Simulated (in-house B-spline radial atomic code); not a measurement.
# Ts⁹⁹⁺: ionisation energy by several methods

Aim: the ionisation energy of Ts⁹⁹⁺ by several methods, each as the difference of two self-consistent energies (Ts⁹⁹⁺ and the next ion, [Ne] 3s2 3p5).

Program: in-house B-spline radial atomic code version 1. Level of theory: non-relativistic, several functionals, spin-polarised, exact exchange averaged over the configuration; spherical all-electron atom at the radial basis limit. These are calculated values, not measurements, unless marked.

## Step 1: The atom as given

* element: tennessine (Z = 117)
* charge: +99
* electrons: 18
* configuration: [Ne] 3s2 3p6
* nucleus: point

Outer shells as boxes (Hund's rule):

[Ne] 3s2 3p6
```
[Ne] core
3s [↑↓]
3p [↑↓][↑↓][↑↓]
```

Where spins are not typed, each open shell is filled with up spins first.

The configuration is taken from the isoelectronic series, and need not be the lowest at this charge.

## Step 2: B3LYP

Input settings:

```ini
Z = 117
electrons = 18.0
configuration = [Ne] 3s2 3p6
hamiltonian = nr
method = b3lyp
spin_polarised = True
exact_exchange = averaged over the configuration
```

The run is started by

```bash
$ python run_scf.py task.json out
```

One command runs all members of the session, one after another, from task.json.

From the run's result record (rounded, not every field):

```text
status: converged
scf [iteration, energy, orbital gradient]:
  - [1, -31331.2481881, 24.2]
  - [2, -31414.5248944, 0.691]
  - [3, -31414.6274409, 0.333]
  - [4, -31414.6510525, 0.16]
  - [5, -31414.6580969, 0.00611]
  - [6, -31414.6581088, 8.4e-06]
  - [7, -31414.6581088, 4.76e-08]
energy [hartree]: {"total": -31414.6581088, "kinetic": 31413.4249424, "nuclear": -64819.4295348, "coulomb": 2253.53454597, "exact_exchange": -52.3301273287, "xc": -209.857934983}
orbitals [hartree, bohr; up spins, the down spins are equal]:
  - ["name", "occ", "eps", "<r>", "<r^2>", "<1/r>", "r_max", "density_at_nucleus", "spin_orbit_zeta"]
  - ["1s up", 1.0, -6451.7276, 0.012902, 0.00022226, 116.44, 0.0085751, 505040.0, "-"]
  - ["2s up", 1.0, -1461.8581, 0.053052, 0.0032889, 28.158, 0.045892, 58993.0, "-"]
  - ["2p up", 3.0, -1437.7546, 0.044608, 0.0023971, 28.147, 0.035415, "-", 185.06]
  - ["3s up", 1.0, -610.28954, 0.12345, 0.017305, 12.024, 0.11828, 16115.0, "-"]
  - ["3p up", 3.0, -600.34271, 0.11574, 0.015425, 11.981, 0.10988, "-", 50.116]
sum_r [bohr^k]: {"-1": 554.0122, "1": 1.340889, "2": 0.1485635}
density_at_nucleus [bohr^-3]: 1160302.0
spin_density_at_nucleus [bohr^-3]: 0.0
mass_velocity [hartree]: -16017.61
darwin [hartree]: 11355.53
radius_at_0.001 [bohr]: 0.3851
radius_enclosing_fraction [bohr]: {"0.5": 0.06036, "0.9": 0.1483, "0.99": 0.2108}
slater [hartree]:
  F0(3s up,3s up): 7.2632
  F0(3s up,3s down): 7.2632
  F0(3s up,3p up): 7.484
  G1(3s up,3p up): 4.6974
  F0(3s up,3p down): 7.484
  F0(3s down,3s down): 7.2632
  F0(3s down,3p up): 7.484
  F0(3s down,3p down): 7.484
  G1(3s down,3p down): 4.6974
  F0(3p up,3p up): 7.7623
  F2(3p up,3p up): 3.9016
  F0(3p up,3p down): 7.7623
  F2(3p up,3p down): 3.9016
  F0(3p down,3p down): 7.7623
  F2(3p down,3p down): 3.9016
ionisation_energy [hartree]: 603.187726
```

Run time: 0.21 s. Hardware: 1 thread, shared host.

The run also solves the next ion with the same method; the record keeps the difference, ionisation_energy. radius_at_0.001 is where the density falls to 0.001 electrons per bohr³.

Radial density 4πr²n(r) and radial functions P(r) = rR(r):

```
r (bohr)      4πr²n  3s down  3p down
0.000766      7.151   0.3148   0.0090
 0.00107      13.00   0.4239   0.0172
 0.00149      22.84   0.5607   0.0325
 0.00208      38.79   0.7271   0.0611
 0.00291      62.57   0.9145   0.1139
 0.00406      93.28   1.0937   0.2071
 0.00567      125.7   1.2124   0.3668
 0.00791      148.4   1.1785   0.6233
  0.0110      151.3   0.8753   0.9962
  0.0154      142.2   0.1865   1.4769
  0.0215      151.9  -0.8274   1.9152
  0.0300      187.0  -1.7821   1.9895
  0.0419      182.8  -1.9026   1.2454
  0.0584      110.1  -0.5190  -0.4886
  0.0816      78.46   1.8831  -2.5143
   0.114      90.63   3.3032  -3.2934
   0.159      42.42   2.4844  -2.2349
   0.222      4.828   0.8651  -0.7450
   0.310    0.08741   0.1173  -0.0999
   0.432  0.0001456   0.0047  -0.0041
```

Clear maxima of the radial density (full grid of the record): 0.0093, 0.035, 0.11 bohr.

## Step 3: HSE06

The settings differ from step 2 so:

```diff
@@ -4,3 +4,3 @@
 hamiltonian = nr
-method = b3lyp
+method = hse06
 spin_polarised = True
```

Main fields:

```text
status: converged
scf [iteration, energy, orbital gradient]:
  - [1, -31331.0633255, 24.1]
  - [2, -31414.2736456, 0.659]
  - [3, -31414.3691119, 0.317]
  - [4, -31414.391157, 0.153]
  - [5, -31414.39776, 0.00569]
  - [6, -31414.3977703, 8.03e-06]
  - [7, -31414.3977703, 3.28e-08]
energy [hartree]: {"total": -31414.3977703, "kinetic": 31413.5021752, "nuclear": -64819.4351671, "coulomb": 2253.46184852, "exact_exchange": -65.1336192315, "xc": -196.793007712}
orbitals [hartree, bohr; up spins, the down spins are equal]:
  - ["name", "occ", "eps", "<r>"]
  - ["1s up", 1.0, -6453.2717, 0.012901]
  - ["2s up", 1.0, -1462.4027, 0.053045]
  - ["2p up", 3.0, -1438.1658, 0.044605]
  - ["3s up", 1.0, -610.55431, 0.12344]
  - ["3p up", 3.0, -600.48224, 0.11576]
sum_r [bohr^k]: {"-1": 554.0123, "1": 1.340948, "2": 0.1485774}
ionisation_energy [hartree]: 603.156316
```

Run time: 0.55 s. Hardware: 1 thread, shared host.

## Step 4: B97-1

The settings differ from step 3 so:

```diff
@@ -4,3 +4,3 @@
 hamiltonian = nr
-method = hse06
+method = b97_1
 spin_polarised = True
```

Main fields:

```text
status: converged
scf [iteration, energy, orbital gradient]:
  - [1, -31330.9358755, 24.1]
  - [2, -31414.1504932, 0.667]
  - [3, -31414.2492661, 0.321]
  - [4, -31414.2720443, 0.155]
  - [5, -31414.2788546, 0.00582]
  - [6, -31414.2788656, 7.5e-06]
  - [7, -31414.2788656, 2.7e-08]
energy [hartree]: {"total": -31414.2788656, "kinetic": 31412.8655731, "nuclear": -64818.8409245, "coulomb": 2253.50521744, "exact_exchange": -54.9468495542, "xc": -206.861882056}
orbitals [hartree, bohr; up spins, the down spins are equal]:
  - ["name", "occ", "eps", "<r>"]
  - ["1s up", 1.0, -6451.7871, 0.012902]
  - ["2s up", 1.0, -1461.936, 0.053048]
  - ["2p up", 3.0, -1437.7924, 0.044607]
  - ["3s up", 1.0, -610.37661, 0.12344]
  - ["3p up", 3.0, -600.37971, 0.11574]
sum_r [bohr^k]: {"-1": 554.0072, "1": 1.340886, "2": 0.1485584}
ionisation_energy [hartree]: 603.18938
```

Wall time 0.19 s (1 thread, shared host).

## Step 5: Results

| method | rung | total energy (hartree) | ΔSCF (eV) | −ε highest (eV) |
| --- | --- | --- | --- | --- |
| B3LYP | global hybrid | -31414.6581 | 16413.6 | 16336.2 (3p up) |
| B97-1 | global hybrid | -31414.2789 | 16413.6 | 16337.2 (3p up) |
| HSE06 | range-separated hybrid | -31414.3978 | 16412.7 | 16340.0 (3p up) |

What this shows: For the ionisation energy the methods span 0.9 eV, from HSE06 (16412.7 eV) to B97-1 (16413.6 eV), which is 0.0055 % of the mean. No tabulated value is at hand. Relativistic terms that a run leaves out are large in so heavy an atom.

Cost against accuracy (CPU time on one thread of a shared host; * marks runs that also wrote radial tables):

| method | CPU time |
| --- | --- |
| B97-1 | 0.19 s |
| B3LYP* | 0.21 s |
| HSE06* | 0.55 s |
